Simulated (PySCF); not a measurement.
# NbH3O3F2 (SMILES [OH][Nb]([OH])([OH])([F])[F]): levels of theory compared

Wanted: a comparison of 6 runs (HF/STO-3G, HF/3-21G, HF/def2-SVP, B2PLYP/3-21G, PBE0/def2-SVP, CCSD/def2-SVP) of NbH3O3F2. 

Program for the calculation: PySCF 2.14.0.

2 further runs of the same task are left out: 2 set aside as unsound or not needed.

## (1) Starting point

The species is NbH3O3F2 (9 atoms), meant as a singlet with charge 0. As SMILES, `[OH][Nb]([OH])([OH])([F])[F]`. Geometry: relaxed at PBE0-D4/def2-TZVP. This is one conformer, not always the lowest.

Bond lengths: O1–Nb2 1.874 Å, Nb2–O3 1.877 Å, Nb2–O4 1.912 Å, Nb2–F5 1.891 Å, Nb2–F6 1.862 Å, O1–H7 0.960 Å, O3–H8 0.957 Å, O4–H9 0.963 Å. Some angles: O1–Nb2–O3 97.0°, O1–Nb2–O4 117.6°, O1–Nb2–F5 93.9°, O1–Nb2–F6 115.8°, O3–Nb2–O4 84.4°, O3–Nb2–F5 166.2°, O3–Nb2–F6 93.6°, O4–Nb2–F5 83.1°, O4–Nb2–F6 126.3°, F5–Nb2–F6 89.0°.

## (2) Energy and gradient at HF/STO-3G (run 1)

run.py reads:

```python
# [OH][Nb]([OH])([OH])([F])[F]
import pyscf.grad
from pyscf import gto

mol = gto.M(
    atom=[
    ('O', (1.843700, 0.058500, 0.329000)),
    ('Nb', (0.027600, 0.420200, 0.040000)),
    ('O', (-0.653000, -0.808700, 1.285300)),
    ('O', (-0.896200, -0.653700, -1.244600)),
    ('F', (0.352700, 1.528700, -1.457500)),
    ('F', (-0.660000, 1.896500, 0.943600)),
    ('H', (2.220300, -0.644400, 0.862700)),
    ('H', (-1.271700, -1.533800, 1.367900)),
    ('H', (-0.874700, -0.309500, -2.143500)),
],
    basis='sto-3g',
    verbose=4,
    spin=0,
    charge=0,
    max_memory=1860,
)

hf = mol.RHF()
hf.conv_tol = 1e-10
hf.kernel()
if not hf.converged:
    hf = hf.newton().run(hf.mo_coeff, hf.mo_occ)

e_final = hf.e_tot
print(f'total energy: {e_final:.8f} hartree')
grad = hf.Gradients().kernel()
hf.analyze()
```

Started as:

```console
OMP_NUM_THREADS=1 python run.py
```

What it wrote:

```text
PySCF version 2.14.0

[... 86 lines left out ...]
DFT Exchange-Correlation Energy =     -162.063621745548517
[... 12 lines left out ...]
MO #11  energy= -16.7836370870723  occ= 2
[... 10 lines left out ...]
MO #22  energy= -1.74862650343494  occ= 2
[... 10 lines left out ...]
MO #33  energy= -0.486346483841072 occ= 2
[... 10 lines left out ...]
MO #44  energy= 0.214190507725315  occ= 0
[... 10 lines left out ...]
MO #55  energy= 0.834563806416902  occ= 0
[... 67 lines left out ...]
Dipole moment(X, Y, Z, Debye):  0.12814, -1.90825,  0.73899
```

Run time: 18 s. Hardware: 1 thread of Intel Xeon at 2.50GHz (Skylake/Cascade Lake), shared host; peak memory 0.13 GiB.

## (3) Energy and gradient at HF/3-21G (run 2)

geometry.xyz reads:

```xyz
9
F2H3NbO3
O      1.843700     0.058500     0.329000
Nb     0.027600     0.420200     0.040000
O     -0.653000    -0.808700     1.285300
O     -0.896200    -0.653700    -1.244600
F      0.352700     1.528700    -1.457500
F     -0.660000     1.896500     0.943600
H      2.220300    -0.644400     0.862700
H     -1.271700    -1.533800     1.367900
H     -0.874700    -0.309500    -2.143500
```

run.py reads:

```python
# [OH][Nb]([OH])([OH])([F])[F]
import pyscf.grad
from pyscf import gto

molecule = gto.M(
    atom='geometry.xyz',
    verbose=4,
    basis='3-21g',
    max_memory=1860,
)

mf = molecule.RHF()
mf.conv_tol = 1e-10
mf.kernel()
if not mf.converged:
    mf = mf.newton().run(mf.mo_coeff, mf.mo_occ)

e_tot = mf.e_tot
print('E(%s) = %.9f' % ('HF', e_tot))
grad = mf.Gradients().kernel()
mf.analyze()
```

Started as:

```console
OMP_NUM_THREADS=1 python run.py
```

What it wrote:

```text
PySCF version 2.14.0

[... 95 lines left out ...]
MO #7   energy= -26.1209947697204  occ= 2
[... 15 lines left out ...]
MO #23  energy= -1.83670134355686  occ= 2
[... 15 lines left out ...]
MO #39  energy= -0.548798442117078 occ= 2
[... 15 lines left out ...]
MO #55  energy= 0.33883710023956   occ= 0
[... 15 lines left out ...]
MO #71  energy= 1.88708111234704   occ= 0
[... 15 lines left out ...]
MO #87  energy= 4.11522173124216   occ= 0
[... 99 lines left out ...]
Dipole moment(X, Y, Z, Debye): -0.02074, -3.76860,  0.74883
```

It took 14 s on 1 thread of Intel Xeon at 2.50GHz (Skylake/Cascade Lake), shared host; peak memory 0.17 GiB.

Runs 3 to 5 aren't shown in full; the table further down has their settings and results.

## (4) A single-point energy at CCSD/def2-SVP (core potential) (run 6)

start.xyz reads:

```xyz
9

O      1.843700     0.058500     0.329000
Nb     0.027600     0.420200     0.040000
O     -0.653000    -0.808700     1.285300
O     -0.896200    -0.653700    -1.244600
F      0.352700     1.528700    -1.457500
F     -0.660000     1.896500     0.943600
H      2.220300    -0.644400     0.862700
H     -1.271700    -1.533800     1.367900
H     -0.874700    -0.309500    -2.143500
```

calc.py reads:

```python
# [OH][Nb]([OH])([OH])([F])[F]
from pyscf import gto, cc

mol = gto.Mole()
mol.atom = 'start.xyz'
mol.verbose = 4
mol.charge = 0
mol.basis = 'def2-svp'
mol.max_memory = 1860
mol.ecp = {'Nb': 'def2-svp'}
mol.spin = 0
mol.build()

mf = mol.RHF()
mf.conv_tol = 1e-10
mf.kernel()
if not mf.converged:
    mf = mf.newton().run(mf.mo_coeff, mf.mo_occ)

mycc = cc.CCSD(mf, frozen=5)
mycc.kernel()
energy = mycc.e_tot
print('Final energy', energy)
dip = mf.dip_moment()
pop, q = mf.mulliken_pop()
```

Started as:

```console
OMP_NUM_THREADS=1 python calc.py
```

What it wrote:

```text
PySCF version 2.14.0

[... 69 lines left out ...]
converged SCF energy = -481.47626137521
[... 12 lines left out ...]
Init t2, MP2 energy = -482.751444861651  E_corr(MP2) -1.27518348644044
[... 14 lines left out ...]
CCSD converged
[... 1 line left out ...]
Final energy -482.7415859886289
Dipole moment(X, Y, Z, Debye):  0.12634, -3.52520,  0.82776
[... 126 lines left out ...]
charge of    8H =      0.25608
```

Run time: 2.9 min. Hardware: 1 thread of Intel Xeon at 2.50GHz (Skylake/Cascade Lake), shared host; peak memory 1.4 GiB.

## (5) Overview of the runs

```
run                           level  core potential      task   energy (Eh)  dipole moment (D) of the reference  HOMO energy (eV)  LUMO energy (eV)  wall time
  1                       HF/STO-3G               –  gradient  -4135.627855                                2.05             -9.41              5.83       18 s
  2                        HF/3-21G               –  gradient  -4158.780520                                3.84            -13.49              0.90       14 s
  3    HF/def2-SVP (core potential)        def2-svp  gradient   -481.476261                                3.62            -14.02              1.45       42 s
  4                    B2PLYP/3-21G               –    energy  -4161.978637                                3.68            -10.49             -1.09       56 s
  5  PBE0/def2-SVP (core potential)        def2-svp  gradient   -483.640243                                3.48             -9.46             -2.09    1.8 min
  6  CCSD/def2-SVP (core potential)        def2-svp    energy   -482.741586                                3.62            -14.02              1.45    2.9 min
```

## (6) Summary of results

| quantity | value |
| --- | --- |
| run 6: total energy | -482.74159 Eh |
| run 6: dipole moment (Hartree–Fock density) | 3.62 D |
| run 6: HOMO energy (Hartree–Fock orbitals) | -14.02 eV |
| run 6: LUMO energy (Hartree–Fock orbitals) | 1.45 eV |
| run 6: HOMO–LUMO gap (Hartree–Fock orbitals) | 15.47 eV |
| run 6: correlation energy (5 core orbitals frozen) | -1265.3 mEh |
| run 6: T1 diagnostic | 0.020 |

Over runs 1, 2, 3, 4, 5 the dipole moment (its size) runs from 2.05 D (HF/STO-3G) to 3.84 D (HF/3-21G). Over runs 1, 2, 3, 4, 5 the HOMO–LUMO gap runs from 7.36 eV (PBE0/def2-SVP) to 15.47 eV (HF/def2-SVP). Exact exchange widens orbital gaps. Totals of different functionals can't be ranked against each other. Some runs of one species differ in core potentials or relativity; totals across that change don't compare. In run 1 the basis is minimal, so the values are rough. In runs 1, 2, 4 relativity is left out where basis or elements ask for it. All runs together took 6.9 min, the longest 2.9 min.
